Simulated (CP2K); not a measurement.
**MNDOD run of C3H9NSi (SMILES C[SiH]1CNC1)**

What is the vertical singlet–triplet gap of C3H9NSi at MNDOD? 

The calculation is run with CP2K 2026.2.

3 further runs of the same task are left out: 3 set aside as unsound or not needed.

## Step 1: The molecule

The species is C3H9NSi (14 atoms), meant as a singlet with charge 0. As SMILES, `C[SiH]1CNC1`. The shape comes from a force field and isn't a relaxed structure.

Bond lengths: C1–Si2 1.755 Å, Si2–C3 1.872 Å, C3–N4 1.577 Å, Si2–C5 1.892 Å, N4–C5 1.476 Å, C1–H6 1.100 Å, C1–H7 1.142 Å, C1–H8 1.074 Å, Si2–H9 1.537 Å, C3–H10 1.116 Å, C3–H11 1.055 Å, N4–H12 1.007 Å, C5–H13 1.112 Å, C5–H14 1.098 Å. Some angles: C1–Si2–C3 111.7°, C1–Si2–C5 113.0°, C3–Si2–C5 73.0°, Si2–C3–N4 89.0°, C3–N4–C5 94.2°, Si2–C5–N4 91.3°, C1–Si2–H9 118.3°, C3–Si2–H9 116.7°, C5–Si2–H9 115.9°, Si2–C1–H6 116.4°.

## Step 2: Energy and gradient at MNDOD

Contents of run.inp:

```
&GLOBAL
    PROJECT_NAME run
    RUN_TYPE ENERGY_FORCE
    PRINT_LEVEL MEDIUM
&END GLOBAL

&FORCE_EVAL
    METHOD QUICKSTEP
    &DFT
        &QS
            METHOD MNDOD
            EPS_DEFAULT 1.0E-10
            &SE
                &COULOMB
                    CUTOFF [angstrom] 50
                    RC_RANGE [angstrom] 0
                &END COULOMB
                &EXCHANGE
                    CUTOFF [angstrom] 50
                    RC_RANGE [angstrom] 0
                &END EXCHANGE
            &END SE
        &END QS
        &POISSON
            PERIODIC NONE
            POISSON_SOLVER ANALYTIC
        &END POISSON
        &SCF
            SCF_GUESS ATOMIC
            EPS_SCF 1.0E-07
            MAX_SCF 40
            &OT
                MINIMIZER DIIS
                PRECONDITIONER FULL_SINGLE_INVERSE
            &END OT
            &OUTER_SCF
                EPS_SCF 1.0E-07
                MAX_SCF 5
            &END OUTER_SCF
        &END SCF
        &PRINT
            &MOMENTS
                PERIODIC F
                REFERENCE COM
                MAX_MOMENT 1
            &END MOMENTS
            &MO_CUBES
                NLUMO 1
                NHOMO -1
                WRITE_CUBE F
            &END MO_CUBES
            &HIRSHFELD OFF
            &END HIRSHFELD
        &END PRINT
    &END DFT
    ! atoms, cell and kinds
    &SUBSYS
        &CELL
            ABC 14.8 14.3 13.6
            PERIODIC NONE
        &END CELL
        &COORD
            C     -1.698200     0.923500    -0.125100
            Si    -0.249400     0.287100     0.634500
            C      0.161400    -1.430300     0.013900
            N      1.651100    -0.963600    -0.208700
            C      1.288200     0.445600    -0.456500
            H     -1.799300     0.750200    -1.206500
            H     -1.763600     2.060400    -0.039000
            H     -2.615500     0.584800     0.319400
            H     -0.038300     0.549600     2.133900
            H      0.104900    -2.234000     0.786800
            H     -0.339600    -1.729600    -0.865200
            H      2.230100    -1.139200     0.596700
            H      1.024900     0.718500    -1.501600
            H      2.030500     1.147800    -0.053900
        &END COORD
        &TOPOLOGY
            &CENTER_COORDINATES
            &END CENTER_COORDINATES
        &END TOPOLOGY
    &END SUBSYS
    ! extra output
    &PRINT
        &FORCES ON
        &END FORCES
    &END PRINT
&END FORCE_EVAL
```

Launch:

```sh
$ OMP_NUM_THREADS=1 cp2k.psmp -i run.inp -o run.out
```

Output (excerpt; [...] marks lines left out):

```text
CP2K| version string:                                       CP2K version 2026.2
[...]
 GLOBAL| Method name                                                        CP2K
[...]
 GLOBAL| Run type                                                   ENERGY_FORCE
[...]
                             - Atoms:                                         14
[...]
                             - Spherical basis functions:                     34
[...]
 Number of electrons:                                                         30
[...]
     1 OT DIIS     0.80E-01    0.0     0.24562310       -21.8864673274 -2.19E+01
[...]
    22 OT DIIS     0.80E-01    0.0     0.00000010       -29.5478694572 -2.37E-12
  *** SCF run converged in    22 steps ***
  Core-core repulsion energy [eV]:                           2283.92281459830156
  Core Hamiltonian energy [eV]:                             -1237.74023562559501
  Two-electron integral energy [eV]:                        -3700.44199383006844
  Electronic energy [eV]:                                   -3087.96123254062923
  Total energy [eV]:                                         -804.03841794232744
  Atomic reference energy [eV]:                               805.20239045659036
  Heat of formation [kcal/mol]:                                26.84184596684867
[...]
 SE_DIPOLE| Moment [Debye]          1.75614108      -1.09164821      -0.72801604
 SE_DIPOLE| Derivative [a.u.]       0.00000000       0.00000000       0.00000000
 *** WARNING in qs_scf_post_se.F:140 :: Printing of MO cube files not ***
 *** implemented for Semi-Empirical method.                           ***
 ENERGY| Total FORCE_EVAL ( QS ) energy [hartree]            -29.547869457165419
 FORCES| Atomic forces [hartree/bohr]
 FORCES|   Atom     x               y               z               |f|
 FORCES|      1 -3.74608910E-02  6.32256253E-02 -1.49468699E-02   7.49947130E-02
 FORCES|      2  2.80288563E-02 -8.26272778E-04  4.68779379E-02   5.46245418E-02
 FORCES|      3  6.01385899E-02 -6.51592324E-03  6.76064996E-02   9.07179477E-02
 FORCES|      4 -4.37372136E-02 -4.04878114E-02 -3.95988447E-02   7.15560985E-02
 FORCES|      5  1.40580340E-02  3.32657860E-02  3.03116271E-02   4.71490782E-02
 FORCES|      6  4.37325448E-03 -8.16718149E-03 -1.55379858E-02   1.80902518E-02
 FORCES|      7  3.62224149E-03 -6.98035682E-03  1.09003924E-03   7.93940806E-03
 FORCES|      8 -3.13341227E-02 -1.55551714E-02  1.64576035E-02   3.86606171E-02
 FORCES|      9 -8.19473537E-03 -6.19674483E-03 -3.99573752E-02   4.12570621E-02
 FORCES|     10  9.56863428E-04 -6.32009123E-03 -4.69785057E-03   7.93277635E-03
 FORCES|     11 -1.24677254E-02 -1.59746779E-02 -4.04747685E-02   4.52641292E-02
 FORCES|     12 -2.59448923E-03  6.50457649E-03  3.56827742E-03   7.85961153E-03
 FORCES|     13  8.94871092E-03 -7.34632291E-03 -6.50183042E-03   1.32786176E-02
[...]
```

It took 2 s on 1 thread of Intel Xeon Platinum 8375C at 2.90GHz (Ice Lake), shared host; peak memory 0.19 GiB.

## Step 3: The triplet

Contents of molecule.inp:

```
&GLOBAL
    PROJECT_NAME molecule
    RUN_TYPE ENERGY_FORCE
    PRINT_LEVEL MEDIUM
&END GLOBAL

&FORCE_EVAL
    METHOD Quickstep
    &DFT
        MULTIPLICITY 3
        UKS T
        &QS
            METHOD MNDOD
            EPS_DEFAULT 1.0E-10
            &SE
                &COULOMB
                    CUTOFF [angstrom] 50
                    RC_RANGE [angstrom] 0
                &END COULOMB
                &EXCHANGE
                    CUTOFF [angstrom] 50
                    RC_RANGE [angstrom] 0
                &END EXCHANGE
            &END SE
        &END QS
        &POISSON
            PERIODIC NONE
            POISSON_SOLVER ANALYTIC
        &END POISSON
        # SCF settings
        &SCF
            SCF_GUESS ATOMIC
            EPS_SCF 1.0E-07
            MAX_SCF 80
            ADDED_MOS 2
            &DIAGONALIZATION
                ALGORITHM STANDARD
            &END DIAGONALIZATION
            &MIXING
                METHOD DIRECT_P_MIXING
                ALPHA 0.4
            &END MIXING
        &END SCF
        &PRINT
            &MOMENTS
                PERIODIC F
                REFERENCE COM
                MAX_MOMENT 1
            &END MOMENTS
            &MO ON
                ENERGIES T
                OCCUPATION_NUMBERS T
                NDIGITS 6
                &EACH
                    QS_SCF 0
                &END EACH
                ADD_LAST NUMERIC
            &END MO
            &HIRSHFELD OFF
            &END HIRSHFELD
        &END PRINT
    &END DFT
    # structure
    &SUBSYS
        # vacuum box
        &CELL
            ABC 14.8 14.3 13.6
            PERIODIC NONE
        &END CELL
        &COORD
            C     -1.698200     0.923500    -0.125100
            Si    -0.249400     0.287100     0.634500
            C      0.161400    -1.430300     0.013900
            N      1.651100    -0.963600    -0.208700
            C      1.288200     0.445600    -0.456500
            H     -1.799300     0.750200    -1.206500
            H     -1.763600     2.060400    -0.039000
            H     -2.615500     0.584800     0.319400
            H     -0.038300     0.549600     2.133900
            H      0.104900    -2.234000     0.786800
            H     -0.339600    -1.729600    -0.865200
            H      2.230100    -1.139200     0.596700
            H      1.024900     0.718500    -1.501600
            H      2.030500     1.147800    -0.053900
        &END COORD
        &TOPOLOGY
            &CENTER_COORDINATES
            &END CENTER_COORDINATES
        &END TOPOLOGY
    &END SUBSYS
    &PRINT
        &FORCES ON
        &END FORCES
    &END PRINT
&END FORCE_EVAL
```

Launch:

```sh
$ OMP_NUM_THREADS=1 cp2k.psmp -i molecule.inp -o molecule.out
```

Output (excerpt; [...] marks lines left out):

```text
CP2K| version string:                                       CP2K version 2026.2
[...]
 GLOBAL| Method name                                                        CP2K
[...]
 GLOBAL| Run type                                                   ENERGY_FORCE
[...]
                             - Atoms:                                         14
[...]
                             - Spherical basis functions:                     34
[...]
 Number of electrons:                                                         16
[...]
     1 P_Mix/Diag. 0.40E+00    0.0     0.43792668       -20.2307333253 -2.02E+01
[...]
    47 DIIS/Diag.  0.60E-07    0.0     0.00000010       -29.3890678323 -9.95E-14
  *** SCF run converged in    47 steps ***
  Core-core repulsion energy [eV]:                           2283.92281459830156
  Core Hamiltonian energy [eV]:                             -1229.43154254496108
  Two-electron integral energy [eV]:                        -3708.41695604830511
  Electronic energy [eV]:                                   -3083.64002056911386
  Total energy [eV]:                                         -799.71720597081196
  Atomic reference energy [eV]:                               805.20239045659036
  Heat of formation [kcal/mol]:                               126.49136922296940
[...]
 SE_DIPOLE| Moment [Debye]         -0.57202735       1.28521010       1.14111398
 SE_DIPOLE| Derivative [a.u.]       0.00000000       0.00000000       0.00000000
 ENERGY| Total FORCE_EVAL ( QS ) energy [hartree]            -29.389067832290060
[...]
```

Wall time 1.4 s (1 thread of Intel Xeon Platinum 8375C at 2.90GHz (Ice Lake), shared host); peak memory 0.18 GiB.

## Step 4: Outcome

Level: MNDOD.

| quantity | value |
| --- | --- |
| singlet: total energy | -29.54787 Eh |
| singlet: dipole moment | 2.19 D |
| singlet: heat of formation at this unrelaxed shape | 26.8 kcal/mol |
| singlet: largest force on an atom | 4.665 eV/Å |
| triplet: total energy | -29.38907 Eh |
| triplet: dipole moment | 1.81 D |
| triplet: HOMO energy (highest over α and β) | -5.44 eV |
| triplet: LUMO energy (lowest over α and β) | -2.36 eV |
| triplet: heat of formation at this unrelaxed shape | 126.5 kcal/mol |
| triplet: largest force on an atom | 8.631 eV/Å |
| vertical energy of the triplet above the singlet | 4.321 eV |

At this shape the triplet lies 4.32 eV (100 kcal/mol) above the singlet. The largest force (singlet) is 4.66 eV/Å: the shape isn't a stationary point for this species at this level.
